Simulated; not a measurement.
# CaMg2O3: a trial structure relaxed, part 4 of 4

Where does this trial cell of CaMg2O3 go when cell and atoms are let free?

DFT PBE, scalar-relativistic, plane waves, PAW. Earlier steps stand in the parts before.

### 5 Variant: dispersion d3bj

File input.yaml:

```yaml
crystal:
  lattice:
    - [2.2312401817, -4.9862598445, 0.0]
    - [2.2312401817, 4.9862598445, 0.0]
    - [0.0, 0.0, 3.4178483432]
  atoms:
    - { symbol: Ca, position: [0.0, 0.0, 0.0] }
    - { symbol: Mg, position: [0.649182932, 0.350817068, 0.5] }
    - { symbol: Mg, position: [0.350817068, 0.649182932, 0.5] }
    - { symbol: O, position: [0.5, 0.5, 0.0] }
    - { symbol: O, position: [0.8444769827, 0.1555230173, 0.5] }
    - { symbol: O, position: [0.1555230173, 0.8444769827, 0.5] }
basis:
  ecutwfc: 420
kpoints:
  mp_grid: { grid: [6, 6, 8] }
hamiltonian:
  xc: pbe
  dispersion: d3bj
scf:
  occupations: { method: gaussian, width: 0.02 }
output:
  forces: true
  eigenvalues: true
  stress: true
relax:
  adjacent_minimum: "off"
  f_tol: 0.01
  max_steps: 80
  cell: { stress_tol: 0.05 }
```

Run with:

```sh
> dft run input.yaml --threads 1 --pin off --max-ram 2560MiB --backend cpu --events-out ev --progress --plain --runs-dir out
```

The log of the run:

```text
Warning: RAYON_NUM_THREADS=1 ignored (pool sized by the plan → 1); use --threads N
Engine: dft, aarch64-unknown-linux-gnu
Pseudopotentials: kind: paw
Pseudopotential: Ca, paw, valence charge 10, recommended cutoff 420 eV (normal), Ca.paw
Pseudopotential: Mg, paw, valence charge 10, recommended cutoff 420 eV (normal), Mg.paw
Pseudopotential: O, paw, valence charge 6, recommended cutoff 420 eV (normal), O.paw
Functional definition: PBE
  parameter kappa = 0.804
  parameter beta = 0.06672455060314922
  exchange = pbe_x(kappa = kappa, mu = beta*pi^2/3)
  correlation = pbe_c(beta = beta)
Crystal: 6 atoms, lattice volume = 76.051 Å³
Basis set: ecut = 420 eV, 1469 PW (Γ), exchange–correlation on 80×80×48 points (8 copies of the dense FFT grid, shifted against one another)
Bands: 30, of which v1, the nominal top of the filled ones, is band 24 counted from 1 (23 counted from 0)
Symmetry: 8 space group operations
Space group: Cmmm (ITA 65), of the structure as read, at distance tolerance 4.2e-5 Å
k-points: 65 of 288
Non-local potential: Ca, projectors of the file, l = 0: 3, l = 1: 2, l = 2: 2
Non-local potential: Mg, projectors of the file, l = 0: 3, l = 1: 2, l = 2: 1
Non-local potential: O, projectors of the file, l = 0: 2, l = 1: 2, l = 2: 1
PAW form: soft (Blöchl's): semilocal exchange-correlation on the pseudo side does not see the compensation charge
PAW one-centre angular grid: Ca, 110 points (default); XC on 64 Gauss nodes
PAW one-centre angular grid: Mg, 110 points (default); XC on 64 Gauss nodes
PAW one-centre angular grid: O, 110 points (default); XC on 64 Gauss nodes
Initial density: superposition of atomic densities (neutral atoms: chi_scale 0, normalization atom), corrected by the library's trained network
Initial wavefunctions: pseudopotential atomic-orbital guess
Functional: x = pbe(κ = 0.804, μ = 0.2195149727645171), c = pbe(β = 0.06672455060314922)
SCF iter   1: F=—  HF=-7376.125799 eV  |F-HF|=—  |Δ(HF+E_count)|=         —  Δρ=1.42e-3  dr2=1.23e-3  ethr=1.77e-3  ⟨swp⟩=8.6  Hψ=10222  notcnv=0  defer=1
preconditioner: auto → Resta (q_TF=auto, 2.527 Å⁻¹)  ε∞=3.4  [insulator: Δε(μ)=2.529 eV  Ē_g=14.988 eV  σ=0.020 eV  W_gap=1.00  n_scr=26 (ndim 8)  ℏωp=23.3 eV  f_vac=0.040  D(μ)=0.00/eV (n_scr^D=0)  ε∞_Penn≈3.4]
SCF iter   2: F=—  HF=-7376.126188 eV  |F-HF|=—  |Δ(HF+E_count)|=   3.89e-4  Δρ=8.22e-4  dr2=4.84e-4  ethr=2.56e-6  ⟨swp⟩=2.0  Hψ=4147  notcnv=0  defer=94
SCF iter   3: F=—  HF=-7376.126283 eV  |F-HF|=—  |Δ(HF+E_count)|=   9.57e-5  Δρ=3.49e-4  dr2=1.25e-4  ethr=1.01e-6  ⟨swp⟩=2.9  Hψ=3442  notcnv=0  defer=94
SCF iter   4: F=—  HF=-7376.126325 eV  |F-HF|=—  |Δ(HF+E_count)|=   4.20e-5  Δρ=1.21e-4  dr2=8.70e-6  ethr=2.61e-7  ⟨swp⟩=3.0  Hψ=3409  notcnv=0  defer=94
SCF iter   5: F=—  HF=-7376.126301 eV  |F-HF|=—  |Δ(HF+E_count)|=   2.45e-5  Δρ=5.69e-5  dr2=2.96e-6  ethr=1.81e-8  ⟨swp⟩=2.0  Hψ=3409  notcnv=0  defer=94
SCF iter   6: F=—  HF=-7376.126301 eV  |F-HF|=—  |Δ(HF+E_count)|=   1.58e-7  Δρ=1.41e-5  dr2=1.41e-7  ethr=6.16e-9  ⟨swp⟩=2.0  Hψ=2445  notcnv=0  defer=94
SCF iter   7: F=—  HF=-7376.126301 eV  |F-HF|=—  |Δ(HF+E_count)|=   5.03e-8  Δρ=1.38e-5  dr2=1.15e-7  ethr=2.08e-10  ⟨swp⟩=8.6  Hψ=8230  notcnv=0
SCF iter   8: F=-7376.126301 eV  HF=-7376.126301 eV  |F-HF|=1.22e-9  |Δ(HF+E_count)|=   2.32e-8  Δρ=1.60e-6  dr2=1.60e-9  ethr=2.08e-10  ⟨swp⟩=4.0  Hψ=5979  notcnv=0
SCF 1 converged in 8 iterations: F = -7376.126301 eV  dr2 = 1.60e-9
relax step   1: F+E_penalty+E_count = -7376.12630076 eV  Δ(F+E_penalty+E_count) = +0.000e0 eV  max|allowed force component| = 1.998e-2 eV/Å  Δτ_max = 0.0000 Å  P = -3.305 GPa  Ω = 76.051 Å³  (8 SCF iters, dr2 threshold 1.00e-7 eV, accepted)
Crystal: 6 atoms, lattice volume = 74.303 Å³
Basis set: ecut = 420 eV, 1465 PW (Γ), exchange–correlation on 80×80×48 points (8 copies of the dense FFT grid, shifted against one another)
Initial density: handed on by an earlier stage of this run
Initial wavefunctions: those handed on with the density
iter 1 solved again at ethr=7.46e-6 eV; its pass at ethr=3.10e-3 eV (dr2=3.58e-3 eV) is discarded
SCF iter   1: F=—  HF=-7376.154042 eV  |F-HF|=—  |Δ(HF+E_count)|=         —  Δρ=1.93e-3  dr2=3.64e-3  ethr=7.46e-6  ⟨swp⟩=2.3  Hψ=11119  notcnv=0
preconditioner: auto → Resta (q_TF=auto, 2.537 Å⁻¹)  ε∞=3.4  [insulator: Δε(μ)=2.604 eV  Ē_g=15.103 eV  σ=0.020 eV  W_gap=1.00  n_scr=26 (ndim 8)  ℏωp=23.6 eV  f_vac=0.029  D(μ)=0.00/eV (n_scr^D=0)  ε∞_Penn≈3.4]
SCF iter   2: F=—  HF=-7376.153336 eV  |F-HF|=—  |Δ(HF+E_count)|=   7.06e-4  Δρ=8.85e-4  dr2=9.35e-4  ethr=7.46e-6  ⟨swp⟩=2.1  Hψ=2866  notcnv=0
SCF iter   3: F=—  HF=-7376.153300 eV  |F-HF|=—  |Δ(HF+E_count)|=   3.63e-5  Δρ=5.41e-4  dr2=2.59e-4  ethr=1.95e-6  ⟨swp⟩=2.1  Hψ=2990  notcnv=0
SCF iter   4: F=—  HF=-7376.153282 eV  |F-HF|=—  |Δ(HF+E_count)|=   1.72e-5  Δρ=1.43e-4  dr2=1.72e-5  ethr=5.40e-7  ⟨swp⟩=2.0  Hψ=2621  notcnv=0
SCF iter   5: F=—  HF=-7376.153295 eV  |F-HF|=—  |Δ(HF+E_count)|=   1.27e-5  Δρ=4.48e-5  dr2=1.47e-6  ethr=3.57e-8  ⟨swp⟩=2.0  Hψ=2582  notcnv=0
SCF iter   6: F=—  HF=-7376.153296 eV  |F-HF|=—  |Δ(HF+E_count)|=   1.01e-6  Δρ=3.92e-5  dr2=9.45e-7  ethr=1.25e-9  ⟨swp⟩=5.9  Hψ=7777  notcnv=0
SCF iter   7: F=-7376.153296 eV  HF=-7376.153296 eV  |F-HF|=1.30e-8  |Δ(HF+E_count)|=   8.81e-8  Δρ=6.83e-6  dr2=3.00e-8  ethr=1.25e-9  ⟨swp⟩=2.8  Hψ=6678  notcnv=0
SCF 2 converged in 7 iterations: F = -7376.153296 eV  dr2 = 3.00e-8
relax step   2: F+E_penalty+E_count = -7376.15329606 eV  Δ(F+E_penalty+E_count) = -2.700e-2 eV  max|allowed force component| = 7.779e-2 eV/Å  Δτ_max = 0.0032 Å  P = -0.937 GPa  Ω = 74.303 Å³  energy of the carried Pulay correction = +5.136e-3 eV  (7 SCF iters, dr2 threshold 6.00e-7 eV, accepted)
Crystal: 6 atoms, lattice volume = 73.669 Å³
Basis set: ecut = 420 eV, 1445 PW (Γ), exchange–correlation on 80×80×48 points (8 copies of the dense FFT grid, shifted against one another)
iter 1 solved again at ethr=2.17e-6 eV; its pass at ethr=3.10e-3 eV (dr2=1.04e-3 eV) is discarded
SCF iter   1: F=—  HF=-7376.158076 eV  |F-HF|=—  |Δ(HF+E_count)|=         —  Δρ=1.32e-3  dr2=9.13e-4  ethr=2.17e-6  ⟨swp⟩=2.0  Hψ=10201  notcnv=0
preconditioner: auto → Resta (q_TF=auto, 2.540 Å⁻¹)  ε∞=3.4  [insulator: Δε(μ)=2.648 eV  Ē_g=15.152 eV  σ=0.020 eV  W_gap=1.00  n_scr=26 (ndim 8)  ℏωp=23.7 eV  f_vac=0.035  D(μ)=0.00/eV (n_scr^D=0)  ε∞_Penn≈3.4]
SCF iter   2: F=—  HF=-7376.157925 eV  |F-HF|=—  |Δ(HF+E_count)|=   1.51e-4  Δρ=6.46e-4  dr2=2.15e-4  ethr=1.90e-6  ⟨swp⟩=2.0  Hψ=2485  notcnv=0
SCF iter   3: F=—  HF=-7376.157890 eV  |F-HF|=—  |Δ(HF+E_count)|=   3.52e-5  Δρ=2.93e-4  dr2=5.52e-5  ethr=4.48e-7  ⟨swp⟩=2.8  Hψ=3281  notcnv=0
SCF iter   4: F=—  HF=-7376.157885 eV  |F-HF|=—  |Δ(HF+E_count)|=   4.50e-6  Δρ=5.97e-5  dr2=2.51e-6  ethr=1.15e-7  ⟨swp⟩=2.0  Hψ=2660  notcnv=0
SCF iter   5: F=-7376.157887 eV  HF=-7376.157887 eV  |F-HF|=1.10e-7  |Δ(HF+E_count)|=   1.77e-6  Δρ=1.49e-5  dr2=1.66e-7  ethr=1.25e-9  ⟨swp⟩=5.9  Hψ=8324  notcnv=0
SCF 3 converged in 5 iterations: F = -7376.157887 eV  dr2 = 1.66e-7
relax step   3: F+E_penalty+E_count = -7376.15788730 eV  Δ(F+E_penalty+E_count) = -4.591e-3 eV  max|allowed force component| = 4.109e-2 eV/Å  Δτ_max = 0.0091 Å  P = +0.115 GPa  Ω = 73.669 Å³  energy of the carried Pulay correction = +7.031e-3 eV  (5 SCF iters, dr2 threshold 6.00e-7 eV, accepted)
Crystal: 6 atoms, lattice volume = 73.740 Å³
Basis set: ecut = 420 eV, 1449 PW (Γ), exchange–correlation on 80×80×48 points (8 copies of the dense FFT grid, shifted against one another)
iter 1 solved again at ethr=9.01e-8 eV; its pass at ethr=3.10e-3 eV (dr2=4.32e-5 eV) is discarded
SCF iter   1: F=—  HF=-7376.157881 eV  |F-HF|=—  |Δ(HF+E_count)|=         —  Δρ=3.12e-4  dr2=4.15e-5  ethr=9.01e-8  ⟨swp⟩=2.4  Hψ=9858  notcnv=0
preconditioner: auto → Resta (q_TF=auto, 2.540 Å⁻¹)  ε∞=3.4  [insulator: Δε(μ)=2.643 eV  Ē_g=15.146 eV  σ=0.020 eV  W_gap=1.00  n_scr=26 (ndim 8)  ℏωp=23.7 eV  f_vac=0.036  D(μ)=0.00/eV (n_scr^D=0)  ε∞_Penn≈3.4]
SCF iter   2: F=—  HF=-7376.157850 eV  |F-HF|=—  |Δ(HF+E_count)|=   3.11e-5  Δρ=1.59e-4  dr2=9.63e-6  ethr=8.64e-8  ⟨swp⟩=2.6  Hψ=3121  notcnv=0
SCF iter   3: F=—  HF=-7376.157850 eV  |F-HF|=—  |Δ(HF+E_count)|=   2.80e-7  Δρ=7.07e-5  dr2=2.86e-6  ethr=2.01e-8  ⟨swp⟩=2.0  Hψ=3317  notcnv=0
SCF iter   4: F=-7376.157850 eV  HF=-7376.157850 eV  |F-HF|=4.24e-8  |Δ(HF+E_count)|=   4.20e-7  Δρ=1.08e-5  dr2=4.50e-8  ethr=4.24e-10  ⟨swp⟩=3.2  Hψ=7937  notcnv=0
SCF 4 converged in 4 iterations: F = -7376.157850 eV  dr2 = 4.50e-8
relax step   4: F+E_penalty+E_count = -7376.15784970 eV  Δ(F+E_penalty+E_count) = +3.761e-5 eV  max|allowed force component| = 7.216e-3 eV/Å  Δτ_max = 0.0025 Å  P = +0.001 GPa  Ω = 73.740 Å³  energy of the carried Pulay correction = +6.818e-3 eV  (4 SCF iters, dr2 threshold 2.03e-7 eV, accepted)
Crystal: 6 atoms, lattice volume = 73.743 Å³
iter 1 solved again at ethr=2.31e-9 eV; its pass at ethr=3.10e-3 eV (dr2=1.11e-6 eV) is discarded
SCF iter   1: F=—  HF=-7376.157877 eV  |F-HF|=—  |Δ(HF+E_count)|=         —  Δρ=4.29e-5  dr2=1.37e-6  ethr=2.31e-9  ⟨swp⟩=2.3  Hψ=9639  notcnv=0
preconditioner: auto → Resta (q_TF=auto, 2.540 Å⁻¹)  ε∞=3.4  [insulator: Δε(μ)=2.642 eV  Ē_g=15.146 eV  σ=0.020 eV  W_gap=1.00  n_scr=26 (ndim 8)  ℏωp=23.7 eV  f_vac=0.036  D(μ)=0.00/eV (n_scr^D=0)  ε∞_Penn≈3.4]
SCF iter   2: F=—  HF=-7376.157851 eV  |F-HF|=—  |Δ(HF+E_count)|=   2.57e-5  Δρ=2.17e-5  dr2=2.83e-7  ethr=2.31e-9  ⟨swp⟩=2.0  Hψ=3235  notcnv=0
SCF iter   3: F=—  HF=-7376.157851 eV  |F-HF|=—  |Δ(HF+E_count)|=   1.93e-8  Δρ=1.07e-5  dr2=8.75e-8  ethr=5.90e-10  ⟨swp⟩=2.0  Hψ=2599  notcnv=0
SCF iter   4: F=-7376.157851 eV  HF=-7376.157851 eV  |F-HF|=6.56e-10  |Δ(HF+E_count)|=   9.03e-9  Δρ=2.19e-6  dr2=2.32e-9  ethr=2.33e-11  ⟨swp⟩=3.1  Hψ=7833  notcnv=0
SCF 5 converged in 4 iterations: F = -7376.157851 eV  dr2 = 2.32e-9
relax step   5: F+E_penalty+E_count = -7376.15785138 eV  Δ(F+E_penalty+E_count) = -1.685e-6 eV  max|allowed force component| = 1.871e-3 eV/Å  Δτ_max = 0.0003 Å  P = -0.003 GPa  Ω = 73.743 Å³  energy of the carried Pulay correction = +6.810e-3 eV  (4 SCF iters, dr2 threshold 1.12e-8 eV, accepted)
Initial wavefunctions: pseudopotential atomic-orbital guess (no wavefunctions were taken with the density)
iter 1 solved again at ethr=1.99e-7 eV; its pass at ethr=3.10e-3 eV (dr2=9.55e-5 eV) is discarded
SCF iter   1: F=—  HF=-7376.152229 eV  |F-HF|=—  |Δ(HF+E_count)|=         —  Δρ=2.13e-4  dr2=4.94e-6  ethr=1.99e-7  ⟨swp⟩=3.1  Hψ=15054  notcnv=0
SCF iter   2: F=—  HF=-7376.152210 eV  |F-HF|=—  |Δ(HF+E_count)|=   1.98e-5  Δρ=1.03e-4  dr2=1.52e-6  ethr=1.03e-8  ⟨swp⟩=2.0  Hψ=2746  notcnv=0
SCF iter   3: F=—  HF=-7376.152212 eV  |F-HF|=—  |Δ(HF+E_count)|=   2.59e-6  Δρ=4.53e-5  dr2=1.81e-7  ethr=3.16e-9  ⟨swp⟩=2.0  Hψ=2494  notcnv=0
SCF iter   4: F=—  HF=-7376.152213 eV  |F-HF|=—  |Δ(HF+E_count)|=   6.25e-7  Δρ=2.55e-6  dr2=3.00e-9  ethr=3.78e-10  ⟨swp⟩=2.0  Hψ=2954  notcnv=0
SCF iter   5: F=—  HF=-7376.152213 eV  |F-HF|=—  |Δ(HF+E_count)|=  3.72e-10  Δρ=1.13e-6  dr2=6.48e-10  ethr=6.26e-12  ⟨swp⟩=2.0  Hψ=2729  notcnv=0
SCF iter   6: F=—  HF=-7376.152213 eV  |F-HF|=—  |Δ(HF+E_count)|=  2.56e-10  Δρ=3.15e-7  dr2=6.65e-11  ethr=1.35e-12  ⟨swp⟩=2.0  Hψ=2538  notcnv=0
SCF iter   7: F=-7376.152213 eV  HF=-7376.152213 eV  |F-HF|=2.73e-12  |Δ(HF+E_count)|=  4.73e-11  Δρ=7.49e-8  dr2=5.69e-12  ethr=1.00e-12  ⟨swp⟩=4.0  Hψ=6315  notcnv=0
SCF 6 converged in 7 iterations: F = -7376.152213 eV  dr2 = 5.69e-12
relax step   6: F+E_penalty+E_count = -7376.15221292 eV  Δ(F+E_penalty+E_count) = +5.638e-3 eV  max|allowed force component| = 1.985e-3 eV/Å  Δτ_max = 0.0000 Å  P = -0.147 GPa  Ω = 73.743 Å³  stress off target by 1.84e-1 GPa  SCF on the basis re-selected at this cell (its energy is not comparable with the rows above)  (7 SCF iters)
basis re-selected at this cell: Δ(F+E_penalty+E_count) = +5.638e-3 eV, ΔP = -0.144 GPa vs the last step (what re-selecting the basis moved, of the pressure what is left beyond the Pulay correction that the steps carried, after the strain that the cell walked since its last selection, with what the two solves' SCF thresholds leave and, on support functions, any second-order correction that the steps lacked; it is no measure of the basis error at this ecutwfc). This SCF's stress stands 1.84e-1 GPa from its target on what of the cell is left free (relax.cell.stress_tol is 5.00e-2 GPa) and its largest allowed force component is 1.98e-3 eV/Å (relax.f_tol is 1.00e-2 eV/Å): not within both, so this SCF does not close the relaxation
Crystal: 6 atoms, lattice volume = 73.643 Å³
iter 1 solved again at ethr=2.71e-8 eV; its pass at ethr=3.10e-3 eV (dr2=1.30e-5 eV) is discarded
SCF iter   1: F=—  HF=-7376.152594 eV  |F-HF|=—  |Δ(HF+E_count)|=         —  Δρ=1.22e-4  dr2=1.30e-5  ethr=2.71e-8  ⟨swp⟩=2.4  Hψ=9799  notcnv=0
preconditioner: auto → Resta (q_TF=auto, 2.540 Å⁻¹)  ε∞=3.4  [insulator: Δε(μ)=2.647 eV  Ē_g=15.153 eV  σ=0.020 eV  W_gap=1.00  n_scr=26 (ndim 8)  ℏωp=23.7 eV  f_vac=0.035  D(μ)=0.00/eV (n_scr^D=0)  ε∞_Penn≈3.4]
SCF iter   2: F=—  HF=-7376.152564 eV  |F-HF|=—  |Δ(HF+E_count)|=   2.97e-5  Δρ=5.59e-5  dr2=3.16e-6  ethr=2.70e-8  ⟨swp⟩=2.1  Hψ=2547  notcnv=0
SCF iter   3: F=—  HF=-7376.152564 eV  |F-HF|=—  |Δ(HF+E_count)|=   1.41e-7  Δρ=3.22e-5  dr2=8.90e-7  ethr=6.58e-9  ⟨swp⟩=2.0  Hψ=2532  notcnv=0
SCF iter   4: F=-7376.152564 eV  HF=-7376.152564 eV  |F-HF|=3.81e-8  |Δ(HF+E_count)|=   3.64e-9  Δρ=8.86e-6  dr2=6.15e-8  ethr=1.77e-10  ⟨swp⟩=3.4  Hψ=7901  notcnv=0
SCF 7 converged in 4 iterations: F = -7376.152564 eV  dr2 = 6.15e-8
relax step   7: F+E_penalty+E_count = -7376.15256372 eV  Δ(F+E_penalty+E_count) = -3.508e-4 eV  max|allowed force component| = 1.369e-3 eV/Å  Δτ_max = 0.0003 Å  P = -0.003 GPa  Ω = 73.643 Å³  energy of the carried Pulay correction = +2.961e-4 eV  (4 SCF iters, dr2 threshold 8.49e-8 eV, accepted)
iter 1 solved again at ethr=2.09e-7 eV; its pass at ethr=3.10e-3 eV (dr2=1.00e-4 eV) is discarded
SCF iter   1: F=—  HF=-7376.152203 eV  |F-HF|=—  |Δ(HF+E_count)|=         —  Δρ=1.90e-5  dr2=1.04e-7  ethr=2.09e-7  ⟨swp⟩=3.0  Hψ=14977  notcnv=0
preconditioner: auto → Resta (q_TF=auto, 2.540 Å⁻¹)  ε∞=3.4  [insulator: Δε(μ)=2.646 eV  Ē_g=15.153 eV  σ=0.020 eV  W_gap=1.00  n_scr=26 (ndim 8)  ℏωp=23.7 eV  f_vac=0.036  D(μ)=0.00/eV (n_scr^D=0)  ε∞_Penn≈3.4]
SCF iter   2: F=—  HF=-7376.152176 eV  |F-HF|=—  |Δ(HF+E_count)|=   2.67e-5  Δρ=8.93e-6  dr2=4.45e-8  ethr=2.17e-10  ⟨swp⟩=2.9  Hψ=3695  notcnv=0
SCF iter   3: F=—  HF=-7376.152176 eV  |F-HF|=—  |Δ(HF+E_count)|=   2.37e-8  Δρ=4.72e-6  dr2=1.30e-8  ethr=9.26e-11  ⟨swp⟩=2.0  Hψ=2474  notcnv=0
SCF iter   4: F=—  HF=-7376.152176 eV  |F-HF|=—  |Δ(HF+E_count)|=   1.26e-8  Δρ=1.59e-6  dr2=1.53e-9  ethr=2.71e-11  ⟨swp⟩=2.0  Hψ=2627  notcnv=0
SCF iter   5: F=—  HF=-7376.152176 eV  |F-HF|=—  |Δ(HF+E_count)|=  5.51e-10  Δρ=8.63e-7  dr2=3.96e-10  ethr=3.20e-12  ⟨swp⟩=2.0  Hψ=2663  notcnv=0
SCF iter   6: F=-7376.152176 eV  HF=-7376.152176 eV  |F-HF|=5.46e-12  |Δ(HF+E_count)|=  1.36e-10  Δρ=2.82e-7  dr2=4.48e-11  ethr=1.00e-12  ⟨swp⟩=3.0  Hψ=7825  notcnv=0
SCF 8 converged in 6 iterations: F = -7376.152176 eV  dr2 = 4.48e-11
relax step   8: F+E_penalty+E_count = -7376.15217634 eV  Δ(F+E_penalty+E_count) = +3.874e-4 eV  max|allowed force component| = 1.382e-3 eV/Å  Δτ_max = 0.0000 Å  P = -0.007 GPa  Ω = 73.643 Å³  stress off target by 1.02e-2 GPa  SCF on the basis re-selected at this cell (its energy is not comparable with the rows above)  (6 SCF iters)
basis re-selected at this cell: Δ(F+E_penalty+E_count) = +3.874e-4 eV, ΔP = -0.005 GPa vs the last step (what re-selecting the basis moved, of the pressure what is left beyond the Pulay correction that the steps carried, after the strain that the cell walked since its last selection, with what the two solves' SCF thresholds leave and, on support functions, any second-order correction that the steps lacked; it is no measure of the basis error at this ecutwfc). This SCF's stress stands 1.02e-2 GPa from its target on what of the cell is left free (relax.cell.stress_tol is 5.00e-2 GPa) and its largest allowed force component is 1.38e-3 eV/Å (relax.f_tol is 1.00e-2 eV/Å): within both
SCF converged after 6 iterations
Free energy (F): -7376.152176 eV
Harris-Foulkes:  -7376.152176 eV  (|F-HF|=5.46e-12)
Internal energy: -7376.152176 eV  (E = F + TS)
E sigma→0 (E₀):  -7376.152176 eV
Fermi energy:    8.150884 eV
--- Per-component energies (eV) ---
  E_band       = -760.948944
  E_kinetic    = 966.220089
  E_local      = -4599.338474  (includes V_loc(G=0)·N_el)
  E_nonlocal   = 397.898699
  E_hartree    = 1618.977002
  E_xc         = -422.605444
  E_vxc        = -536.476774  (∫ρ·V_xc dr)
  E_paw        = -1917.377554  (= ΣΔE_a)
  E_vpaw       = -227.213822  (= ΣTr[D̂ρ^β])
  E_aug_tail   = 0.007288  (compensation charges beyond the density's cutoff)
  E_ewald      = -3418.437677
  E_disp       = -1.496105  (pairwise vdW)
  E_smearing   = -0.000000  (= −TS)
  E_closure    = 0.000000  (closes the sum)
  Σ components = -7376.152176   (vs F -7376.152176, Δ=0.00e0)
--- Forces (eV/Å), atoms counted from 1 ---
  atom   1  Ca     0.00000000     0.00000000     0.00000000
  atom   2  Mg     0.00000000    -0.00020849     0.00000000
  atom   3  Mg     0.00000000     0.00020849     0.00000000
  atom   4  O     -0.00000000     0.00000000     0.00000000
  atom   5  O      0.00000000     0.00138224     0.00000000
  atom   6  O      0.00000000    -0.00138224     0.00000000
  max |Σ_I F_I| component: 5.52e-30 eV/Å
--- Stress (GPa, compression-positive) ---
       -0.009285       0.000000       0.000000
        0.000000      -0.002665       0.000000
        0.000000       0.000000      -0.010203
  P = ⅓ Tr σ = -0.0074 GPa (-0.074 kbar)
--- Band table (eV; the first three rows and the last of 65) ---
  k-point 0: bands = ["-66.6992", "-66.6949", "-33.5093", "-33.5035", "-33.4429", "-33.4371", "-33.4205", "-33.4052", "-29.9497", "-11.5869", "-11.3155", "-10.9362", "-10.0024", "-9.1695", "-7.9485", "3.8913", "3.9329", "4.0947", "4.7827", "4.9310", "6.0092", "6.2528", "6.3587", "6.4582", "9.4742", "12.4525", "14.1809", "14.7262", "15.2311", "15.7256"]
  k-point 1: bands = ["-66.6991", "-66.6948", "-33.5109", "-33.5049", "-33.4426", "-33.4370", "-33.4204", "-33.4050", "-29.9429", "-11.5241", "-11.3072", "-11.1449", "-9.9352", "-9.0140", "-8.0369", "3.9498", "4.0245", "4.1570", "4.5404", "4.9731", "5.7823", "5.8981", "6.3982", "6.4353", "10.0463", "12.8021", "13.9615", "14.3174", "15.2776", "15.9561"]
  k-point 2: bands = ["-66.6989", "-66.6947", "-33.5149", "-33.5084", "-33.4419", "-33.4367", "-33.4201", "-33.4046", "-29.9265", "-11.5267", "-11.3585", "-11.2872", "-9.8311", "-8.6978", "-8.2648", "3.7578", "4.0969", "4.3147", "4.5431", "5.0815", "5.0956", "5.5796", "6.2260", "6.5039", "11.1728", "13.4162", "13.5630", "13.6452", "15.4296", "16.4908"]
  k-point 64: bands = ["-66.6971", "-66.6960", "-33.5170", "-33.5167", "-33.4383", "-33.4257", "-33.4196", "-33.4177", "-29.9031", "-11.8818", "-11.2594", "-11.0798", "-9.7148", "-9.1199", "-7.8815", "2.9070", "3.7399", "4.1966", "4.8784", "5.3738", "5.6863", "5.7987", "5.9871", "5.9993", "12.5849", "13.5238", "13.7882", "14.0393", "14.4244", "15.5797"]
--- Relaxed structure (6 steps of the walk, 6 accepted, 2 SCFs on fresh bases) ---
  F+E_penalty+E_count = -7376.15217634 eV   max|allowed force component| = 1.382e-3 eV/Å   (the final SCF, on the basis selected at the relaxed cell)
  cell:  # Å, volume = 73.6433 Å³
    - [2.2126812147775112, -4.953809196304075, 0.0]
    - [2.2126812147775112, 4.953809196304075, 0.0]
    - [0.0, 0.0, 3.3592715389124983]
  atoms:
    - { symbol: Ca, position: [-1.4495864051708864e-20, 1.4495864051708858e-20, 0.0] }
    - { symbol: Mg, position: [0.6488255199094749, 0.3511744800905251, 0.5] }
    - { symbol: Mg, position: [0.3511744800905251, 0.6488255199094749, 0.5] }
    - { symbol: O, position: [0.5, 0.5, 0.0] }
    - { symbol: O, position: [0.8440525532708931, 0.15594744672910688, 0.5] }
    - { symbol: O, position: [0.15594744672910688, 0.8440525532708931, 0.5] }
```

Wall time 2 min (1 thread of Arm Neoverse N1, shared host); peak memory 0.41 GiB.

```tsv
run	ending	energy change	pressure (GPa)	gap (eV)	force (eV/Å)	cycles	time
step 4	converged	0	0.0	2.52	0.01	-	71 s
variant	converged	-245.4 meV/atom (offset of the dispersion model)	0.0	2.65	0.00	-	2 min
```

Changing the dispersion term moves the energy by -245.4 meV/atom, and the gap on the mesh goes from 2.52 to 2.65 eV and the final volume goes from 75.93 to 73.64 Å³. The dispersion term adds attraction between atoms. Cost: 2 min against 71 s.

### 6 What came out

The summary covers parts 1 to 4. Changes of volume or cell count from the first structure of part 1.

```
                                                              quantity                                                                      value
                                symmetry at the end (tolerance 0.02 Å)                                                  space group Cmmm (No. 65)
                                                     conventional cell  a = 4.458 Å, b = 9.982 Å, c = 3.413 Å, α = 90.00°, β = 90.00°, γ = 90.00°
                                                                volume                                                              12.66 Å³/atom
energy over the elements (uncorrected; H, N, O, F and Cl as molecules)                                                              -2.55 eV/atom
                                                       gap on the mesh                                                                    2.52 eV
```

**Reading.** The space group Cmmm (No. 65) is kept, and the volume per atom shrinks by 5.0 % from the first guess. A negative formation energy is needed for stability but isn't enough; other structures and compounds were not set against it here. No finished test with a distortion of lower symmetry is shown, so the end may be a saddle point.
